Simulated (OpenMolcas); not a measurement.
# Tc⁵⁺ among point charges: CASSCF and CASPT2 levels and susceptibility

Aim: the splitting of the states of Tc⁵⁺ in the field of 5 point charges, its lowest levels with spin-orbit coupling and its magnetic susceptibility.

Method: state-averaged CASSCF and CASPT2, spin-orbit coupling by RASSI with atomic mean-field integrals. Code: OpenMolcas 26.06.

### Step 1. The atom as given

- Species: Tc⁵⁺ (technetium, Z = 43, 38 electrons)
- Basis: ANO-RCC-VDZP [6s5p3d1f], 43 functions
- Scalar Hamiltonian: DKH2, point nucleus
- Inactive shells: 1s 2s 2p 3s 3p 3d 4s 4p
- Active space: 2 electrons in 5 orbitals (4d)
- Some configurations of this space: 4d2
- Orbitals: optimised for each spin and parity, averaged over all roots

Outer shells as boxes (Hund's rule):

4d2
```
4d [↑ ][↑ ][  ][  ][  ]
```

The ion sits among 5 point charges of -1 e arranged as a trigonal bipyramid (D3h), 1.98 Å from the ion, with the axial distance 2.257 Å.

The work runs as a chain of OpenMolcas steps in one folder; each step below is one input file. Labels, J, g values, rates, χT and fits are worked out afterwards by a script from the matrices that RASSI stores.

### Step 2. One- and two-electron integrals

Input file a.inp:

```
&GATEWAY
Coord
1

Tc 0.0 0.0 0.0
Basis=ANO-RCC-VDZP
Group=NoSym
NoMove
AngMom=0.0 0.0 0.0
AMFI
XField
5 Angstrom 0
1.980000 0.000000 0.000000 -1.000000
-0.990000 1.714730 0.000000 -1.000000
-0.990000 -1.714730 0.000000 -1.000000
0.000000 0.000000 2.257200 -1.000000
0.000000 0.000000 -2.257200 -1.000000
&SEWARD
```

On the command line:

```sh
OMP_NUM_THREADS=1 MOLCAS_MEM=1689 MOLCAS_PROJECT=a pymolcas a.inp > a.log
```

Log:

```text
Basis set label: TC.ANO-RCC...6S5P3D1F.

      Electronic valence basis set:
      ------------------
      Associated Effective Charge  43.000000 au
      Associated Actual Charge     43.000000 au
      Nuclear Model: Point charge

      Shell  nPrim  nBasis  Cartesian Spherical Contaminant
         s      21       6        X
         p      18       5        X
         d      13       3                 X
         f       6       1                 X
                  Relativistic Douglas-Kroll-Hess integrals:
                    - DKH order of Hamiltonian: 2
                    - DKH order of Properties : 0
                  Atomic mean-field integrals
```

### Step 3. Reference wave functions, triplets, 10 roots

Input file a.inp:

```
&RASSCF
FileOrb=start.orb
Symmetry=1
Spin=3
nActEl=2 0 0
Inactive=18
Ras2=5
CIRoot=10 10 1
SDav=10
CIMx=300
Iter=120 100
PrWF=0.3
OrbListing=Nothing
MaxOrb=0
>>> COPY $Project.JobIph JOB001
```

start.orb holds the contracted functions of the basis, ordered by shell, or the orbitals of the step before.

Log, shortened:

```text
[...]
      Number of active orbitals                  5
[...]
      Spin quantum number                      1.0
[...]
      Active orbitals                            5
[...]
      Number of CSFs                            10
      Number of root(s) required                10
[...]
      Convergence after  7 iterations
[...]
      Natural orbitals and occupation numbers for root  1
      sym 1:   0.134440   0.865560  -0.000000   0.865560   0.134440
      Natural orbitals and occupation numbers for root  2
      sym 1:   0.499998   0.500002  -0.000000   0.499998   0.500002
      Natural orbitals and occupation numbers for root  3
      sym 1:   0.499999   0.499999  -0.000000   0.500001   0.500001
::    RASSCF root number  1 Total energy:  -4283.44017947
::    RASSCF root number  2 Total energy:  -4283.43467286
::    RASSCF root number  3 Total energy:  -4283.43467028
[...]
::    RASSCF root number  7 Total energy:  -4283.42373721
::    RASSCF root number  8 Total energy:  -4283.36885846
::    RASSCF root number  9 Total energy:  -4283.36885846
::    RASSCF root number 10 Total energy:  -4283.36509230
```

### Step 4. CASSCF: singlets, 15 roots

Input file a.inp:

```
&RASSCF
FileOrb=start.orb
Symmetry=1
Spin=1
nActEl=2 0 0
Inactive=18
Ras2=5
CIRoot=15 15 1
SDav=15
CIMx=300
Iter=120 100
PrWF=0.3
OrbListing=Nothing
MaxOrb=0
>>> COPY $Project.JobIph JOB002
```

Log, shortened:

```text
[...]
      Number of active orbitals                  5
[...]
      Spin quantum number                      0.0
[...]
      Active orbitals                            5
[...]
      Number of CSFs                            15
      Number of root(s) required                15
[...]
      Convergence after  6 iterations
[...]
      Natural orbitals and occupation numbers for root  1
      sym 1:   0.730197   0.730196   0.270147   0.000000   0.269460
      Natural orbitals and occupation numbers for root  2
      sym 1:   0.730197   0.730197   0.269803   0.269804   0.000000
      Natural orbitals and occupation numbers for root  3
      sym 1:   0.560856   0.439144   0.000000   0.439144   0.560856
::    RASSCF root number  1 Total energy:  -4283.37873326
::    RASSCF root number  2 Total energy:  -4283.37873326
::    RASSCF root number  3 Total energy:  -4283.37808947
[...]
::    RASSCF root number 12 Total energy:  -4283.34400386
::    RASSCF root number 13 Total energy:  -4283.34034531
::    RASSCF root number 14 Total energy:  -4283.34034531
::    RASSCF root number 15 Total energy:  -4283.21572917
```

### Step 5. State interaction with spin-orbit coupling

Input file a.inp:

```
&RASSI
NrOfJobIphs=2 10 15
1 2 3 4 5 6 7 8 9 10
1 2 3 4 5 6 7 8 9 10 11 12 13 14 15
IphNames
JOB001
JOB002
EJob
SpinOrbit
DIPRint=1.0
SOCoupling=1000.0
Subsets=2
Property=9
'ANGMOM' 1 'ANGMOM' 2 'ANGMOM' 3 'MLTPL  1' 1 'MLTPL  1' 2 'MLTPL  1' 3
'AMFI' 1 'AMFI' 2 'AMFI' 3
SOProperty=3
'ANGMOM' 1 'ANGMOM' 2 'ANGMOM' 3
```

On the command line:

```sh
OMP_NUM_THREADS=1 MOLCAS_MEM=1689 MOLCAS_PROJECT=a pymolcas a.inp > a.log
```

Log:

```text
SPIN-FREE ENERGIES:
  (Shifted by EMIN (a.u.) =      -4283.4401794709)

 SF State       Relative EMIN(au)   Rel lowest level(eV)    D:o, cm**(-1)      L_eff

     1             0.0000000000        0.0000000000              0.0000         3.0
     2             0.0055066084        0.1498424481           1208.5608         3.0
     3             0.0055091942        0.1499128112           1209.1284         3.0
     4             0.0065623521        0.1785706983           1440.2698         3.0
     5             0.0065623536        0.1785707381           1440.2701         3.0
     6             0.0164422569        0.4474166026           3608.6583         3.0
     7             0.0164422617        0.4474167330           3608.6593         3.0
    11             0.0614462084        1.6720365111          13485.8839         2.2
    12             0.0614462098        1.6720365469          13485.8842         2.2
    13             0.0620900029        1.6895550503          13627.1805         2.0
    14             0.0620900039        1.6895550785          13627.1807         2.0
    15             0.0676404029        1.8405891302          14845.3525         2.2
     8             0.0713210078        1.9407434918          15653.1519         1.0
     9             0.0713210102        1.9407435567          15653.1524         1.0
    10             0.0750871709        2.0432260098          16479.7292         1.0
    16             0.0914477848        2.4884209922          20070.4688         4.0
    17             0.0914924485        2.4896363541          20080.2714         4.0
    18             0.0940117775        2.5581907879          20633.2002         4.0
    19             0.0940117795        2.5581908432          20633.2006         4.0
    20             0.0946488126        2.5755253967          20773.0132         3.9
    21             0.0946488161        2.5755254933          20773.0140         3.9
    22             0.0961756068        2.6170715845          21108.1059         3.9
    23             0.0998341576        2.7166258219          21911.0649         4.0
    24             0.0998341576        2.7166258219          21911.0649         4.0
    25             0.2244503025        6.1076038741          49261.1474         0.1
     Dipole printing threshold changed to   1.00000000E+00

++ Dipole transition strengths (spin-free states):
   -----------------------------------------------
     for osc. strength at least  1.00000000E+00

  ( Max oscillator strength is only    1.2233300206156753E-006 )
--
Eigenvalues of complex Hamiltonian:
   -----------------------------------
  (Shifted by EMIN (a.u.) =      -4283.4401794709)

 SO State       Relative EMIN(au)   Rel lowest level(eV)    D:o, cm**(-1)     J-value

     1            -0.0080631654        0.0000000000              0.0000         2.1
     2            -0.0052989647        0.0752177339            606.6719         2.2
     3            -0.0052989639        0.0752177536            606.6721         2.2
     4            -0.0044673481        0.0978471730            789.1907         1.2
     5            -0.0044673469        0.0978472051            789.1909         1.2
     6             0.0039357002        0.3265057669           2633.4466         3.0
     7             0.0042911465        0.3361779520           2711.4580         1.5
     8             0.0042935593        0.3362436087           2711.9876         1.5
     9             0.0058140168        0.3776173647           3045.6894         2.9
    10             0.0058140169        0.3776173679           3045.6895         2.9
    11             0.0063231987        0.3914729116           3157.4420         2.5
    12             0.0063231995        0.3914729333           3157.4421         2.5
    13             0.0108657968        0.5150833020           4154.4270         3.9
    14             0.0130539998        0.5746273378           4634.6820         1.6
    15             0.0130539998        0.5746273378           4634.6820         1.6
    16             0.0157917514        0.6491253556           5235.5491         3.6
    17             0.0157917522        0.6491253772           5235.5493         3.6
    18             0.0200666074        0.7654501132           6173.7715         3.4
    19             0.0200666117        0.7654502288           6173.7725         3.4
    20             0.0225135152        0.8320338669           6710.8057         2.8
    21             0.0225135947        0.8320360287           6710.8231         2.8
    22             0.0588979604        1.8221050588          14696.2684         1.3
    23             0.0588979613        1.8221050815          14696.2686         1.3
    24             0.0597997366        1.8466436371          14894.1854         1.8
    25             0.0597997376        1.8466436655          14894.1856         1.8
    26             0.0632849360        1.9414807455          15659.0983         1.9
    27             0.0665845437        2.0312676450          16383.2784         0.6
    28             0.0686998199        2.0888272415          16847.5279         1.0
    29             0.0703574871        2.1339346658          17211.3438         0.7
    30             0.0703574886        2.1339347057          17211.3441         0.7
    31             0.0771823868        2.3196496475          18709.2362         1.3
    32             0.0771823871        2.3196496549          18709.2362         1.3
    33             0.0794497741        2.3813483978          19206.8701         1.8
    34             0.0794497749        2.3813484208          19206.8703         1.8
    35             0.0811349050        2.4272031471          19576.7136         2.1
    36             0.0918400055        2.7185037714          21926.2116         2.9
    37             0.0918844168        2.7197122649          21935.9588         2.9
    38             0.0943529273        2.7868838574          22477.7342         3.9
    39             0.0943529294        2.7868839124          22477.7346         3.9
    40             0.0953131071        2.8130116800          22688.4693         3.3
    41             0.0953131107        2.8130117778          22688.4701         3.3
Weights of the five most important spin-orbit-free states for each spin-orbit state.

 SO State  Total energy (au)           Spin-free states, spin, and weights
 -------------------------------------------------------------------------------------------------------
    1        -0.008063       1 1.0  0.5950    4 1.0  0.1973    5 1.0  0.1973   15 0.0  0.0100   10 1.0  0.0002
    2        -0.005299       1 1.0  0.5951    4 1.0  0.3354    6 1.0  0.0293    7 1.0  0.0293   14 0.0  0.0109
    3        -0.005299       1 1.0  0.5951    5 1.0  0.3354    6 1.0  0.0293    7 1.0  0.0293   13 0.0  0.0109
    4        -0.004467       2 1.0  0.4500    3 1.0  0.4499    6 1.0  0.0689   12 0.0  0.0134    5 1.0  0.0086
    5        -0.004467       2 1.0  0.4500    3 1.0  0.4499    7 1.0  0.0689   11 0.0  0.0134    4 1.0  0.0086
    6         0.003936       4 1.0  0.5000    5 1.0  0.5000    8 1.0  0.0000    9 1.0  0.0000    2 1.0  0.0000
    7         0.004291       2 1.0  0.9377    6 1.0  0.0310    7 1.0  0.0310   17 0.0  0.0003    4 1.0  0.0000
    8         0.004294       3 1.0  0.9376    6 1.0  0.0310    7 1.0  0.0310   16 0.0  0.0003    5 1.0  0.0000
    9         0.005814       1 1.0  0.3459    5 1.0  0.2606    7 1.0  0.1936    6 1.0  0.1936   13 0.0  0.0054
   10         0.005814       1 1.0  0.3459    4 1.0  0.2606    7 1.0  0.1936    6 1.0  0.1936   14 0.0  0.0054
   11         0.006323       5 1.0  0.3881    4 1.0  0.3881    7 1.0  0.1655    2 1.0  0.0285    3 1.0  0.0284
   12         0.006323       5 1.0  0.3881    4 1.0  0.3881    6 1.0  0.1655    2 1.0  0.0285    3 1.0  0.0284
```

These steps: 11 s of run time, 1 thread of AMD EPYC 7R43 (Zen 3), shared host.

States without spin-orbit coupling:

| state | degeneracy | E (cm-1) | free-ion L (%) |
| --- | --- | --- | --- |
| 3A2 | 1 | 0 | F (99) |
| 3A1 | 1 | 1209 | F (100) |
| 3A2 | 1 | 1209 | F (100) |
| 3E | 2 | 1440 | F (100) |
| 3E | 2 | 3609 | F (100) |
| 1E | 2 | 13486 | D (91) |
| 1E | 2 | 13627 | D (100) |
| 1A1 | 1 | 14845 | D (94) |
| 3E | 2 | 15653 | P (100) |
| 3A2 | 1 | 16480 | P (99) |
| 1A1 | 1 | 20070 | G (100) |
| 1A2 | 1 | 20080 | G (100) |
| 1E | 2 | 20633 | G (100) |
| 1E | 2 | 20773 | G (91) |
| 1A1 | 1 | 21108 | G (94) |
| 1E | 2 | 21911 | G (100) |
| 1A1 | 1 | 49261 | S (99) |

With spin-orbit coupling:

```json
{"E (cm-1)": "0.0", "Degeneracy": "1", "Label": "A1", "2S+1": "3", "g": ""}
{"E (cm-1)": "606.7", "Degeneracy": "2", "Label": "E", "2S+1": "3", "g": "0.00 0.00 3.07"}
{"E (cm-1)": "789.2", "Degeneracy": "2", "Label": "E", "2S+1": "3", "g": "0.00 0.00 2.23"}
{"E (cm-1)": "2633", "Degeneracy": "1", "Label": "A2", "2S+1": "3", "g": ""}
{"E (cm-1)": "2711", "Degeneracy": "1", "Label": "A2", "2S+1": "3", "g": ""}
{"E (cm-1)": "2712", "Degeneracy": "1", "Label": "A1", "2S+1": "3", "g": ""}
{"E (cm-1)": "3046", "Degeneracy": "2", "Label": "E", "2S+1": "3", "g": "0.00 0.00 1.92"}
{"E (cm-1)": "3157", "Degeneracy": "2", "Label": "E", "2S+1": "3", "g": "0.00 0.00 5.44"}
{"E (cm-1)": "4154", "Degeneracy": "1", "Label": "A1", "2S+1": "3", "g": ""}
{"E (cm-1)": "4635", "Degeneracy": "2", "Label": "E", "2S+1": "3", "g": "0.00 0.00 9.99"}
{"E (cm-1)": "5236", "Degeneracy": "2", "Label": "E", "2S+1": "3", "g": "0.00 0.00 1.02"}
{"E (cm-1)": "6174", "Degeneracy": "2", "Label": "E", "2S+1": "3", "g": "0.00 0.00 4.34"}
{"E (cm-1)": "6711", "Degeneracy": "2", "Label": "", "2S+1": "3", "g": "0.00 0.00 7.87"}
{"E (cm-1)": "14696", "Degeneracy": "2", "Label": "E", "2S+1": "1", "g": "0.00 0.00 4.36"}
{"E (cm-1)": "14894", "Degeneracy": "2", "Label": "E", "2S+1": "1", "g": "0.00 0.00 2.10"}
{"E (cm-1)": "15659", "Degeneracy": "1", "Label": "A1", "2S+1": "1", "g": ""}
{"E (cm-1)": "16383", "Degeneracy": "1", "Label": "A1", "2S+1": "3", "g": ""}
{"E (cm-1)": "16848", "Degeneracy": "1", "Label": "A2", "2S+1": "3", "g": ""}
{"E (cm-1)": "17211", "Degeneracy": "2", "Label": "E", "2S+1": "3", "g": "0.00 0.00 2.71"}
{"E (cm-1)": "18709", "Degeneracy": "2", "Label": "E", "2S+1": "3", "g": "0.00 0.00 5.60"}
{"E (cm-1)": "19207", "Degeneracy": "2", "Label": "E", "2S+1": "3", "g": "0.00 0.00 3.17"}
{"E (cm-1)": "19577", "Degeneracy": "1", "Label": "A1", "2S+1": "3", "g": ""}
{"E (cm-1)": "21926", "Degeneracy": "1", "Label": "A1", "2S+1": "1", "g": ""}
{"E (cm-1)": "21936", "Degeneracy": "1", "Label": "A2", "2S+1": "1", "g": ""}
```

Labels of spin-orbit levels are those of the rotation subgroup (D3 for D3h). Principal g values are given for doublets only; a zero marks a field direction without first-order Zeeman splitting.

Powder χT (cm³ K/mol): 0.00 at 2 K, 0.00 at 5 K, 0.00 at 10 K, 0.01 at 20 K, 0.02 at 50 K, 0.04 at 100 K, 0.06 at 150 K, 0.09 at 200 K, 0.12 at 250 K, 0.15 at 300 K.

Orbitals of the lowest block (energies include the constant potential of the surroundings):

| shell | space | energy (hartree) | mean occupation | ⟨r²⟩ (bohr²) |
| --- | --- | --- | --- | --- |
| 1s | inactive | -778.5533 | 2.000 | 0.00155 |
| 2s | inactive | -115.0058 | 2.000 | 0.0262 |
| 2p | inactive | -102.8733 | 6.000 | 0.0207 |
| 3s | inactive | -22.2426 | 2.000 | 0.195 |
| 3p | inactive | -18.1415 | 6.000 | 0.199 |
| 3d | inactive | -11.4816 | 10.000 | 0.189 |
| 4s | inactive | -4.3381 | 2.000 | 1.25 |
| 4p | inactive | -3.0533 | 6.000 | 1.45 |
| 4d | RAS2 |  | 2.000 | 2.32 |

[end of part 1 of 2]
